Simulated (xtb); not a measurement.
# CH3NSTe (SMILES [H]/N=C(\S)[TeH]) at 4 levels

Aim: a comparison of 4 runs (GFN-FF, GFN2-xTB, GFN0-xTB, GFN1-xTB) of CH3NSTe. 

The results are computed with xtb 6.7.1.

3 further runs of the same task are left out: 3 set aside as unsound or not needed.

## 1. The system as given

CH3NSTe has 7 atoms, charge 0, and is taken as a singlet. SMILES: `[H]/N=C(\S)[TeH]`. The coordinates come from a PBE0-D4/def2-TZVP relaxation. This is one conformer, not always the lowest.

Bond lengths: N1–C2 1.257 Å, C2–S3 1.769 Å, C2–Te4 2.123 Å, N1–H5 1.020 Å, S3–H6 1.340 Å, Te4–H7 1.659 Å. Angles: N1–C2–S3 124.1°, N1–C2–Te4 115.2°, S3–C2–Te4 120.7°, C2–N1–H5 113.6°, C2–S3–H6 97.9°, C2–Te4–H7 94.9°.

## 2. Energy and forces at GFN-FF (run 1)

Input file .CHRG:

```
0
```

Input file .UHF:

```
0
```

Input file geom.xyz:

```xyz
7

N      1.25130    -1.23280     0.28070
C      0.36810    -0.36190     0.07420
S     -0.05840     0.90930     1.22770
Te    -0.63250    -0.51230    -1.79210
H      1.74860    -1.10990     1.16230
H     -0.78760     1.67150     0.40130
H     -1.82820     0.56810    -1.39980
```

Run with:

```console
$ xtb geom.xyz --gfnff --grad --parallel 1 | tee xtb.out
```

Output:

```text
* xtb version 6.7.1
[...]
         ::                     SUMMARY                     ::
         :::::::::::::::::::::::::::::::::::::::::::::::::::::
         :: total energy              -0.860693508482 Eh    ::
         :: gradient norm              0.049882186746 Eh/a0 ::
         ::.................................................::
         :: bond energy               -0.885714545684 Eh    ::
         :: angle energy               0.003637022596 Eh    ::
         :: torsion energy             0.000225569205 Eh    ::
         :: repulsion energy           0.050192750140 Eh    ::
         :: electrostat energy        -0.024978349742 Eh    ::
         :: dispersion energy         -0.003944060940 Eh    ::
         :: HB energy                 -0.000000133419 Eh    ::
         :: XB energy                  0.000000000000 Eh    ::
         :: bonded atm energy         -0.000111760638 Eh    ::
         :: external energy            0.000000000000 Eh    ::
         :: add. restraining           0.000000000000 Eh    ::
         :: total charge              -0.000000000000 e     ::
[...]
molecular dipole:
                 x           y           z       tot (Debye)
 q only:       -0.423       0.325      -0.362       1.639
           -------------------------------------------------
          | TOTAL ENERGY               -0.860693508482 Eh   |
          | GRADIENT NORM               0.049882186746 Eh/α |
           -------------------------------------------------
########################################################################
[WARNING] Runtime exception occurred
-1- gfnff_setup: Could not read topology file.
########################################################################
[...]
```

Standard error:

```text
normal termination of xtb
```

Wall time 0.022 s (1 thread of Intel Xeon 6975P-C (Granite Rapids), shared host).

## 3. Energy and gradient at GFN2-xTB (run 2)

Input file input.xyz:

```xyz
7

N      1.25130    -1.23280     0.28070
C      0.36810    -0.36190     0.07420
S     -0.05840     0.90930     1.22770
Te    -0.63250    -0.51230    -1.79210
H      1.74860    -1.10990     1.16230
H     -0.78760     1.67150     0.40130
H     -1.82820     0.56810    -1.39980
```

Run with:

```console
$ xtb input.xyz --json -u 0 --grad --gfn 2 -P 1 > input.out
```

Output:

```text
* xtb version 6.7.1
[...]
          :  # basis functions                  31          :
[...]
          :  # electrons                        24          :
[...]
          :  Hamiltonian                  GFN2-xTB          :
[...]
          :  net charge                          0          :
          :  unpaired electrons                  0          :
[...]
   *** convergence criteria satisfied after 13 iterations ***
[...]
         ::                     SUMMARY                     ::
         :::::::::::::::::::::::::::::::::::::::::::::::::::::
         :: total energy             -12.881638517574 Eh    ::
         :: gradient norm              0.019622429494 Eh/a0 ::
         :: HOMO-LUMO gap              3.600061720432 eV    ::
         ::.................................................::
         :: SCC energy               -12.975174534610 Eh    ::
         :: -> isotropic ES            0.015686622980 Eh    ::
         :: -> anisotropic ES          0.000059206641 Eh    ::
         :: -> anisotropic XC          0.005620862986 Eh    ::
         :: -> dispersion             -0.005403904964 Eh    ::
         :: repulsion energy           0.093536017036 Eh    ::
         :: add. restraining           0.000000000000 Eh    ::
         :: total charge               0.000000000000 e     ::
         :::::::::::::::::::::::::::::::::::::::::::::::::::::
[...]
        12        2.0000           -0.3864455             -10.5157 (HOMO)
        13                         -0.2541457              -6.9157 (LUMO)
[...]
          | TOTAL ENERGY              -12.881638517574 Eh   |
          | GRADIENT NORM               0.019622429494 Eh/α |
          | HOMO-LUMO GAP               3.600061720432 eV   |
           -------------------------------------------------
[...]
```

Standard error:

```text
normal termination of xtb
```

Wall time 0.03 s (1 thread of Intel Xeon 6975P-C (Granite Rapids), shared host).

## 4. Energy and forces at GFN0-xTB (run 3)

Input file struc.xyz:

```xyz
7

N      1.25130000    -1.23280000     0.28070000
C      0.36810000    -0.36190000     0.07420000
S     -0.05840000     0.90930000     1.22770000
Te    -0.63250000    -0.51230000    -1.79210000
H      1.74860000    -1.10990000     1.16230000
H     -0.78760000     1.67150000     0.40130000
H     -1.82820000     0.56810000    -1.39980000
```

Run with:

```console
$ xtb struc.xyz --grad --gfn0 --uhf 0 > struc.out 2> xtb.err
```

Output:

```text
* xtb version 6.7.1
[...]
          :  # basis functions                  34          :
[...]
          :  # electrons                        24          :
[...]
 Zeroth order Hamiltonian       ...        0 min,  0.000 sec ( 10.736%)
[...]
         ::                     SUMMARY                     ::
         :::::::::::::::::::::::::::::::::::::::::::::::::::::
         :: total energy             -13.094797331054 Eh    ::
         :: gradient norm              0.061730540441 Eh/a0 ::
         :: HOMO-LUMO gap              3.543996898227 eV    ::
         ::.................................................::
         :: H0 energy                -13.123915229503 Eh    ::
         :: repulsion energy           0.098887649305 Eh    ::
         :: electrostat energy        -0.057220668865 Eh    ::
         :: -> Gsolv                   0.000000000000 Eh    ::
         ::    -> Gsasa                0.000000000000 Eh    ::
         ::    -> Gshift               0.000000000000 Eh    ::
         :: dispersion energy         -0.002026751599 Eh    ::
         :: short-range corr.         -0.010522330392 Eh    ::
         :: add. restraining           0.000000000000 Eh    ::
         :: total charge              -0.000000000000 e     ::
         :::::::::::::::::::::::::::::::::::::::::::::::::::::
[...]
        12        2.0000           -0.4107986             -11.1784 (HOMO)
        13                         -0.2805591              -7.6344 (LUMO)
[...]
          | TOTAL ENERGY              -13.094797331054 Eh   |
          | GRADIENT NORM               0.061730540441 Eh/α |
          | HOMO-LUMO GAP               3.543996898227 eV   |
           -------------------------------------------------
[...]
```

Standard error:

```text
normal termination of xtb
```

Wall time 0.026 s (1 thread of Intel Xeon 6975P-C (Granite Rapids), shared host).

## 5. Energy and forces at GFN1-xTB (run 4)

input.xyz: that of step 3 with these lines changed.

```diff
@@ -1,3 +1,3 @@
 7
-
+start
 N      1.25130    -1.23280     0.28070
```

Run with:

```console
$ xtb --gfn 1 --grad --json -- input.xyz > input.out
```

Output:

```text
* xtb version 6.7.1
[...]
          :  # basis functions                  34          :
[...]
          :  # electrons                        24          :
[...]
          :  Hamiltonian                  GFN1-xTB          :
[...]
          :  net charge                          0          :
          :  unpaired electrons                  0          :
[...]
   *** convergence criteria satisfied after 10 iterations ***
[...]
         ::                     SUMMARY                     ::
         :::::::::::::::::::::::::::::::::::::::::::::::::::::
         :: total energy             -14.368539010238 Eh    ::
         :: gradient norm              0.016086425907 Eh/a0 ::
         :: HOMO-LUMO gap              3.567344104388 eV    ::
         ::.................................................::
         :: SCC energy               -14.458253360104 Eh    ::
         :: -> electrostatic           0.024230580808 Eh    ::
         :: repulsion energy           0.092688876823 Eh    ::
         :: dispersion energy         -0.002974526958 Eh    ::
         :: halogen bond corr.         0.000000000000 Eh    ::
         :: add. restraining           0.000000000000 Eh    ::
         :: total charge               0.000000000000 e     ::
         :::::::::::::::::::::::::::::::::::::::::::::::::::::
[...]
        12        2.0000           -0.3796008             -10.3295 (HOMO)
        13                         -0.2485033              -6.7621 (LUMO)
[...]
          | TOTAL ENERGY              -14.368539010238 Eh   |
          | GRADIENT NORM               0.016086425907 Eh/α |
          | HOMO-LUMO GAP               3.567344104388 eV   |
           -------------------------------------------------
[...]
```

Standard error:

```text
normal termination of xtb
```

Wall time 0.03 s (1 thread of Intel Xeon 6975P-C (Granite Rapids), shared host).

## 6. All runs side by side

```tsv
run	level	energy (Eh)	dipole moment (D)	dispersion energy (kJ/mol)	largest force (eV/Å)	wall time
1	GFN-FF	-0.860694	1.64	-10.36	1.952	0.022 s
2	GFN2-xTB	-12.881639	1.82	-14.19	0.745	0.03 s
3	GFN0-xTB	-13.094797	4.25	-5.32	2.361	0.026 s
4	GFN1-xTB	-14.368539	2.44	-7.81	0.410	0.03 s
```

## 7. Results

| quantity | value |
| --- | --- |
| run 4: total energy | -14.36854 Eh |
| run 4: dipole moment | 2.44 D |
| run 4: HOMO energy | -10.33 eV |
| run 4: LUMO energy | -6.76 eV |
| run 4: HOMO–LUMO gap | 3.57 eV |
| run 4: dispersion energy | -7.81 kJ/mol |
| run 4: largest force on an atom | 0.410 eV/Å |

**Reading.** The dipole moment (its size) runs from 1.64 D (GFN-FF) to 4.25 D (GFN0-xTB). Over runs 2, 3, 4 the HOMO–LUMO gap runs from 3.54 eV (GFN0-xTB) to 3.60 eV (GFN2-xTB). Force-field and semi-empirical energies have zeros of their own, so their totals don't compare. All runs together took 0.11 s, the longest 0.03 s.
